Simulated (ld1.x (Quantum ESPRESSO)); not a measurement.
# Co: generating and testing a PAW potential

Task: generate the file, and judge it by its errors in other configurations, its logarithmic derivatives, its ghosts and its cutoff.

Program: ld1.x (Quantum ESPRESSO) 7.5. Reference atom: PBEsol, scalar-relativistic, spherical and spin-unpolarised. All values are calculated.

## 1. The atom and the settings

The settings as typed:

```
element                 : cobalt (Co, Z = 27)
type                    : PAW
frozen core             : [Ne]
valence charge          : 17
reference configuration : 3s2 3p6 3d7 4s2 4p0
partial waves           : 3s (bound): rcut 1.25, rcutus 1.45 bohr; 4s (bound): rcut 1.25, rcutus 1.45 bohr; 3p (bound): rcut 1.15, rcutus 1.40 bohr; 4p (bound, empty): rcut 1.15, rcutus 1.40 bohr; 3d (bound): rcut 1.20, rcutus 1.65 bohr; 3d channel at 1.88 Ry: rcut 1.20, rcutus 1.65 bohr
local potential         : all-electron potential smoothed inside 1.65 bohr (lloc = -1)
core correction         : a·sin(br)/r model core inside 0.75 bohr
augmentation charge     : BG, radius 1.25 bohr
```

The nodes and maxima of the atom's own shells, from an earlier all-electron run, set the scale for the radii.

All-electron outer shells of the reference configuration (PBEsol, scalar-relativistic, ld1.x):

| shell | level (eV) | outermost node (bohr) | outermost maximum (bohr) |
| --- | --- | --- | --- |
| 2s | -898.08 | 0.08 | 0.21 |
| 2p | -769.45 | – | 0.17 |
| 3s | -102.14 | 0.31 | 0.66 |
| 3p | -65.51 | 0.28 | 0.68 |
| 3d | -8.23 | – | 0.66 |
| 4s | -5.49 | 0.96 | 2.32 |
| 4p | -1.25 | 1.05 | 3.21 |

## 2. Generation

Input file Co.in:

```
 &input
   title='Co', zed=27., rel=1, dft='PBESOL', iswitch=3,
   config='[Ar] 3d7 4s2 4p0',
   nld=3, rlderiv=1.80, eminld=-10.0, emaxld=5.0, deld=0.04
 /
 &inputp
   pseudotype=3, lpaw=.true., tm=.true., lloc=-1, rcloc=1.65,
   nlcc=.true., rcore=0.75,
   which_augfun='BG', rmatch_augfun=1.25,
   file_pseudopw='Co.UPF', file_wfcaegen='ae.wfc', file_wfcncgen='nc.wfc', file_beta='beta', file_chi='chi', file_wfcusgen='us.wfc'
 /
6
3S  1  0   2.00   0.00  1.25  1.45  0.0
4S  2  0   2.00   0.00  1.25  1.45  0.0
3P  2  1   6.00   0.00  1.15  1.40  0.0
4P  3  1   0.00   0.00  1.15  1.40  0.0
3D  3  2   7.00   0.00  1.20  1.65  0.0
3D  3  2   0.00   1.88  1.20  1.65  0.0
 &test
   configts(1)='3s2 3p6 3d7 4s2 4p0'
 /
```

Command:

```
$ ld1.x < Co.in > Co.out
```

Output in Co.out (without the banner and most projector matrices):

```text
     Program LD1 v.7.5
     --------------------------- All-electron run ----------------------------

     Co
     scalar relativistic calculation

     atomic number is 27.00
     dft =PBESOL   lsd =0 sic =0 latt =0  beta=0.20 tr2=1.0E-14
     Exchange-correlation= PBESOL
                           (   1   4  10   8   0   0   0)
     mesh =1193 r(mesh) =  99.89935 a.u. xmin = -7.00 dx = 0.01250
     1 Ry =  13.60569312 eV, c = 137.03599908

     n l     nl                  e(Ry)          e(Ha)          e(eV)
     1 0     1S 1( 2.00)      -557.5279      -278.7639     -7585.5535
     2 0     2S 1( 2.00)       -66.0073       -33.0036      -898.0745
     2 1     2P 1( 6.00)       -56.5538       -28.2769      -769.4538
     3 0     3S 1( 2.00)        -7.5070        -3.7535      -102.1374
     3 1     3P 1( 6.00)        -4.8149        -2.4075       -65.5103
     3 2     3D 1( 7.00)        -0.6049        -0.3024        -8.2295
     4 0     4S 1( 2.00)        -0.4034        -0.2017        -5.4889
     4 1     4P 1( 0.00)        -0.0917        -0.0458        -1.2473

     final scf error:  1.3E-15 reached in  29 iterations

     Etot =   -2783.805460 Ry,   -1391.902730 Ha,  -37875.602796 eV

     Ekin =    2819.428734 Ry,    1409.714367 Ha,   38360.282133 eV
     Encl =   -6671.587230 Ry,   -3335.793615 Ha,  -90771.568499 eV
     Eh   =    1184.439232 Ry,     592.219616 Ha,   16115.116720 eV
     Exc  =    -116.086195 Ry,     -58.043098 Ha,   -1579.433151 eV

     normalization and overlap integrals

     s(1S/1S) =  1.000000  <r> =   0.0562  <r2> =    0.0043  r(max) =   0.0366
     s(2S/2S) =  1.000000  <r> =   0.2557  <r2> =    0.0772  r(max) =   0.2131
     s(2P/2P) =  1.000000  <r> =   0.2251  <r2> =    0.0622  r(max) =   0.1723
     s(3S/3S) =  1.000000  <r> =   0.7743  <r2> =    0.6927  r(max) =   0.6648
     s(3P/3P) =  1.000000  <r> =   0.8165  <r2> =    0.7877  r(max) =   0.6816
     s(3D/3D) =  1.000000  <r> =   1.0715  <r2> =    1.5579  r(max) =   0.6648
     s(4S/4S) =  1.000000  <r> =   2.8807  <r2> =    9.6862  r(max) =   2.3202
     s(4P/4P) =  1.000000  <r> =   4.3669  <r2> =   23.2167  r(max) =   3.2113

     ------------------------ End of All-electron run ------------------------

     --------------------- Generating PAW atomic setup --------------------

      Generating local potential from pseudized AE potential:
      Matching radius rcloc =   1.6500

      Local pseudo, rcloc= 1.656 Estimated cut-off energy=     9.04 Ry

      Computing core charge for nlcc:

       r > 0.75 : true rho core
       r < 0.75 : rho core = a sin(br)/r    a=   0.38  b=   3.82

      Integrated core pseudo-charge :   0.08
      Wfc-us  3S rcutus= 1.461  Estimated cut-off energy=    26.13 Ry
      Wfc-us  4S rcutus= 1.461  Estimated cut-off energy=    53.95 Ry
      Wfc-us  3P rcutus= 1.390  Estimated cut-off energy=    43.82 Ry
      Wfc-us  4P rcutus= 1.390  Estimated cut-off energy=    82.30 Ry
      Wfc-us  3D rcutus= 1.656  Estimated cut-off energy=    42.64 Ry
      Wfc-us  3D rcutus= 1.656  Estimated cut-off energy=    78.58 Ry

     Required augmentation: BG   radius:    1.250000
     Message from routine us2paw:
     WARNING: using Bloechl style augmentation functions is not a good idea, as analytical overlap are not implemented in pwscf: use BESSEL or GAUSS instead.
     Message from routine us2paw:
     WARNING: using Bloechl style augmentation functions is not a good idea, as analytical overlap are not implemented in pwscf: use BESSEL or GAUSS instead.
     Message from routine us2paw:
     WARNING: using Bloechl style augmentation functions is not a good idea, as analytical overlap are not implemented in pwscf: use BESSEL or GAUSS instead.
     Message from routine us2paw:
     WARNING: using Bloechl style augmentation functions is not a good idea, as analytical overlap are not implemented in pwscf: use BESSEL or GAUSS instead.
     [... 1 repeated line left out ...]
     WARNING: using Bloechl style augmentation functions is not a good idea, as analytical overlap are not implemented in pwscf: use BESSEL or GAUSS instead.
     [... 1 repeated line left out ...]
     WARNING: using Bloechl style augmentation functions is not a good idea, as analytical overlap are not implemented in pwscf: use BESSEL or GAUSS instead.
     [... 1 repeated line left out ...]
     WARNING: using Bloechl style augmentation functions is not a good idea, as analytical overlap are not implemented in pwscf: use BESSEL or GAUSS instead.
     [... 1 repeated line left out ...]
     WARNING: using Bloechl style augmentation functions is not a good idea, as analytical overlap are not implemented in pwscf: use BESSEL or GAUSS instead.
     [... 1 repeated line left out ...]
     WARNING: using Bloechl style augmentation functions is not a good idea, as analytical overlap are not implemented in pwscf: use BESSEL or GAUSS instead.
     [... 1 repeated line left out ...]
     WARNING: using Bloechl style augmentation functions is not a good idea, as analytical overlap are not implemented in pwscf: use BESSEL or GAUSS instead.
     [... 1 repeated line left out ...]
     WARNING: using Bloechl style augmentation functions is not a good idea, as analytical overlap are not implemented in pwscf: use BESSEL or GAUSS instead.
     [... 1 repeated line left out ...]
     WARNING: using Bloechl style augmentation functions is not a good idea, as analytical overlap are not implemented in pwscf: use BESSEL or GAUSS instead.
     [... 1 repeated line left out ...]
     WARNING: using Bloechl style augmentation functions is not a good idea, as analytical overlap are not implemented in pwscf: use BESSEL or GAUSS instead.
     [... 1 repeated line left out ...]
     WARNING: using Bloechl style augmentation functions is not a good idea, as analytical overlap are not implemented in pwscf: use BESSEL or GAUSS instead.
     [... 1 repeated line left out ...]
     WARNING: using Bloechl style augmentation functions is not a good idea, as analytical overlap are not implemented in pwscf: use BESSEL or GAUSS instead.
     [... 1 repeated line left out ...]
     WARNING: using Bloechl style augmentation functions is not a good idea, as analytical overlap are not implemented in pwscf: use BESSEL or GAUSS instead.
     [... 1 repeated line left out ...]
     WARNING: using Bloechl style augmentation functions is not a good idea, as analytical overlap are not implemented in pwscf: use BESSEL or GAUSS instead.
     [... 1 repeated line left out ...]
     WARNING: using Bloechl style augmentation functions is not a good idea, as analytical overlap are not implemented in pwscf: use BESSEL or GAUSS instead.
     [... 1 repeated line left out ...]
     WARNING: using Bloechl style augmentation functions is not a good idea, as analytical overlap are not implemented in pwscf: use BESSEL or GAUSS instead.
     [... 1 repeated line left out ...]
     WARNING: using Bloechl style augmentation functions is not a good idea, as analytical overlap are not implemented in pwscf: use BESSEL or GAUSS instead.
     [... 1 repeated line left out ...]
     WARNING: using Bloechl style augmentation functions is not a good idea, as analytical overlap are not implemented in pwscf: use BESSEL or GAUSS instead.
     [... 1 repeated line left out ...]
     WARNING: using Bloechl style augmentation functions is not a good idea, as analytical overlap are not implemented in pwscf: use BESSEL or GAUSS instead.
     [... 1 repeated line left out ...]
     WARNING: using Bloechl style augmentation functions is not a good idea, as analytical overlap are not implemented in pwscf: use BESSEL or GAUSS instead.
     [... 1 repeated line left out ...]
     WARNING: using Bloechl style augmentation functions is not a good idea, as analytical overlap are not implemented in pwscf: use BESSEL or GAUSS instead.
     [... 1 repeated line left out ...]
     WARNING: using Bloechl style augmentation functions is not a good idea, as analytical overlap are not implemented in pwscf: use BESSEL or GAUSS instead.
     Gaussians generated with zeta:    19.360000

     Estimated PAW energy = -373.599375 Ryd

     The PAW screened D coefficients
    -2.95603     0.77538     0.00000     0.00000     0.00000     0.00000
     0.77538    -0.06332     0.00000     0.00000     0.00000     0.00000
     0.00000     0.00000    -4.81674    -0.73292     0.00000     0.00000
     0.00000     0.00000    -0.73292    -0.52148     0.00000     0.00000
     0.00000     0.00000     0.00000     0.00000    -1.62353    -1.70130
     0.00000     0.00000     0.00000     0.00000    -1.70130    -8.01815

     The PAW descreened D coefficients (US)
     1.72208    -4.64914     0.00000     0.00000     0.00000     0.00000
    -4.64914    -4.37448     0.00000     0.00000     0.00000     0.00000
     0.00000     0.00000     6.09114    -1.95913     0.00000     0.00000
     0.00000     0.00000    -1.95913    -1.60953     0.00000     0.00000
     0.00000     0.00000     0.00000     0.00000    14.66249    -1.37412
     0.00000     0.00000     0.00000     0.00000    -1.37412   -21.93764

     ------------------- End of pseudopotential generation -------------------

     [... the all-electron block is printed once more ...]


     Computing logarithmic derivative in   1.79577
     Computing logarithmic derivative in   1.79577
     Computing the partial wave expansion
     R is outside the sphere for l=    0 j= 0.00
     R is outside the sphere for l=    0 j= 0.00
     R is outside the sphere for l=    1 j= 0.00
     R is outside the sphere for l=    1 j= 0.00
     R is outside the sphere for l=    2 j= 0.00
     R is outside the sphere for l=    2 j= 0.00

     ---------------------- Testing the pseudopotential ----------------------

     Co
     scalar relativistic calculation

     atomic number is 27.00   valence charge is 17.00
     dft = SLA  PW   PSX  PSC   lsd =0 sic =0 latt =0  beta=0.20 tr2=1.0E-14
     mesh =1193 r(mesh) =  99.89935 xmin = -7.00 dx = 0.01250

     n l     nl             e AE (Ry)        e PS (Ry)    De AE-PS (Ry)
     1 0     3S   1( 2.00)       -7.50696       -7.50688       -0.00008
     2 1     3P   1( 6.00)       -4.81492       -4.81482       -0.00010
     3 2     3D   1( 7.00)       -0.60486       -0.60476       -0.00010
     2 0     4S   1( 2.00)       -0.40343       -0.40343        0.00001
     3 1     4P   1( 0.00)       -0.09167       -0.09167       -0.00000

     eps = 2.8E-15  iter =  9

     Etot =   -2783.805460 Ry,   -1391.902730 Ha,  -37875.602796 eV
     Etotps =  -373.599372 Ry,    -186.799686 Ha,   -5083.078411 eV

     Ekin =     327.819603 Ry,     163.909801 Ha,    4460.212915 eV
     Encl =    -836.467893 Ry,    -418.233947 Ha,  -11380.725464 eV
     Ehrt =     251.135400 Ry,     125.567700 Ha,    3416.871181 eV
     Ecxc =    -116.086481 Ry,     -58.043241 Ha,   -1579.437043 eV
     (Ecc =      -0.059350 Ry,      -0.029675 Ha,      -0.807495 eV)

     ---------------------- End of pseudopotential test ----------------------
```

Run time: 4.4 s. Hardware: 1 thread of Intel Xeon Platinum 8488C, shared host. (Generation and the later configuration tests together.)

Partial waves on a coarse radial grid (AE all-electron, PS pseudo):

```
r (bohr)    4s AE    4s PS   3d AE   3d PS
   0.082  -0.0270   0.2077  0.0516  0.0011
   0.165  -0.1657   0.3984  0.2281  0.0087
   0.248  -0.0984   0.5523  0.4475  0.0285
   0.330   0.0448   0.6558  0.6416  0.0638
   0.413   0.1740   0.7049  0.7894  0.1166
   0.495   0.2513   0.6982  0.8846  0.1846
   0.578   0.2751   0.6413  0.9359  0.2657
   0.660   0.2548   0.5459  0.9518  0.3524
   0.742   0.2039   0.4244  0.9431  0.4391
   0.825   0.1330   0.2885  0.9174  0.5199
   0.908   0.0522   0.1521  0.8810  0.5875
   0.990  -0.0309   0.0263  0.8390  0.6366
   1.072  -0.1127  -0.0850  0.7941  0.6660
   1.155  -0.1912  -0.1811  0.7476  0.6753
   1.238  -0.2638  -0.2615  0.7016  0.6664
   1.320  -0.3287  -0.3286  0.6574  0.6435
   1.402  -0.3864  -0.3865  0.6151  0.6112
   1.485  -0.4377  -0.4377  0.5743  0.5739
   1.568  -0.4819  -0.4819  0.5359  0.5360
   1.650  -0.5191  -0.5191  0.5003  0.5003
   1.733  -0.5505  -0.5505  0.4665  0.4665
   1.815  -0.5761  -0.5761  0.4354  0.4354
   1.898  -0.5968  -0.5968  0.4060  0.4060
   1.980  -0.6126  -0.6126  0.3790  0.3790
   2.062  -0.6243  -0.6243  0.3539  0.3539
   2.145  -0.6324  -0.6324  0.3302  0.3302
```

[end of part 1 of 2]
